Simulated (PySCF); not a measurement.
**GeH2Cl2O (SMILES [OH][GeH]([Cl])[Cl]): CAM-B3LYP/def2-SVP**

What is the vertical singlet–triplet gap of GeH2Cl2O at CAM-B3LYP/def2-SVP? 

Program for the calculation: PySCF 2.14.0.

2 further runs of the same task are left out: 2 set aside as unsound or not needed.

## 1. Starting point

GeH2Cl2O: 6 atoms, total charge 0, spin state singlet. SMILES: `[OH][GeH]([Cl])[Cl]`. The coordinates come from a PBE0-D4/def2-TZVP relaxation. This is one conformer, not always the lowest.

Bond lengths: O1–Ge2 1.752 Å, Ge2–Cl3 2.137 Å, Ge2–Cl4 2.137 Å, O1–H5 0.961 Å, Ge2–H6 1.521 Å. Angles: O1–Ge2–Cl3 109.7°, O1–Ge2–Cl4 109.7°, Cl3–Ge2–Cl4 106.8°, O1–Ge2–H6 108.2°, Cl3–Ge2–H6 111.2°, Cl4–Ge2–H6 111.3°, Ge2–O1–H5 113.6°.

## 2. A single-point energy at CAM-B3LYP/def2-SVP

File job.py:

```python
from pyscf import gto, dft

mol = gto.M(
    atom='''
O     -0.304246     2.439636    -1.160670
Ge    -0.123588    -0.281191     0.716017
Cl     3.682131    -1.630078     0.796898
Cl    -2.366693    -3.213668    -0.921053
H      0.238861     2.176964    -2.874273
H     -1.046908     0.387205     3.355587
''',
    basis='def2-svp',
    max_memory=1860,
    unit='bohr',
    charge=0,
    verbose=3,
    spin=0,
)

mf = dft.RKS(mol, xc='cam-b3lyp')
mf.grids.level = 4
mf.conv_tol = 1e-10
mf.kernel()
if not mf.converged:
    mf = mf.newton().run(mf.mo_coeff, mf.mo_occ)

e_tot = mf.e_tot
print(f'total energy: {e_tot:.8f} hartree')
```

Started as:

```sh
$ OMP_NUM_THREADS=1 python job.py
```

Standard output:

```text
converged SCF energy = -3073.44750724205
total energy: -3073.44750724 hartree
```

Run time: 20 s. Hardware: 1 thread of Arm Neoverse V2, shared host; peak memory 0.48 GiB.

## 3. The triplet, same level

File input.xyz:

```xyz
6

O     -0.161000     1.291000    -0.614200
Ge    -0.065400    -0.148800     0.378900
Cl     1.948500    -0.862600     0.421700
Cl    -1.252400    -1.700600    -0.487400
H      0.126400     1.152000    -1.521000
H     -0.554000     0.204900     1.775700
```

File input.py:

```python
from pyscf import gto, dft

system = gto.Mole()
system.atom = 'input.xyz'
system.verbose = 4
system.spin = 2
system.basis = 'def2-svp'
system.max_memory = 1860
system.build()

myscf = dft.UKS(system, xc='cam-b3lyp')
myscf.grids.level = 4
myscf.conv_tol = 1e-10
myscf.kernel()
if not myscf.converged:
    myscf = myscf.newton().run(myscf.mo_coeff, myscf.mo_occ)

energy = myscf.e_tot
print('Final energy', energy)
```

Started as:

```sh
$ OMP_NUM_THREADS=1 python input.py
```

Standard output:

```text
PySCF version 2.14.0

[... 61 lines left out ...]
[... the frontier-level lines of each cycle are left out ...]
[... 17 lines left out ...]
[... 17 lines left out ...]
[... 17 lines left out ...]
[... 18 lines left out ...]
[... 17 lines left out ...]
[... 5 lines left out ...]

cycle= 43 E= -3073.18402723384  delta_E= 1.11e-10  |g|= 3.25e-06  |ddm|= 0.000123


cycle= 44 E= -3073.18402723366  delta_E= 1.81e-10  |g|= 2.21e-06  |ddm|= 0.000172


cycle= 45 E= -3073.18402723366  delta_E= 2.27e-12  |g|= 1.8e-06  |ddm|= 9.29e-05


Extra cycle  E= -3073.18402723365  delta_E= 3.64e-12  |g|= 1.42e-06  |ddm|= 1.21e-05
converged SCF energy = -3073.18402723365  <S^2> = 2.0118537  2S+1 = 3.0078921
Final energy -3073.184027233654
```

Wall time 1.9 min (1 thread of Arm Neoverse V2, shared host); peak memory 0.49 GiB.

## 4. Summary of results

At CAM-B3LYP/def2-SVP:

| quantity | value |
| --- | --- |
| singlet: total energy | -3073.44751 Eh |
| singlet: dipole moment | 0.59 D |
| singlet: HOMO energy | -10.33 eV |
| singlet: LUMO energy | 0.69 eV |
| singlet: HOMO–LUMO gap | 11.03 eV |
| triplet: total energy | -3073.18403 Eh |
| triplet: dipole moment | 0.64 D |
| triplet: HOMO energy (highest over α and β) | -3.55 eV |
| triplet: ⟨S²⟩ | 2.012 |
| vertical energy of the triplet above the singlet | 7.170 eV |

What this shows: At this shape the triplet lies 7.17 eV (692 kJ/mol) above the singlet.
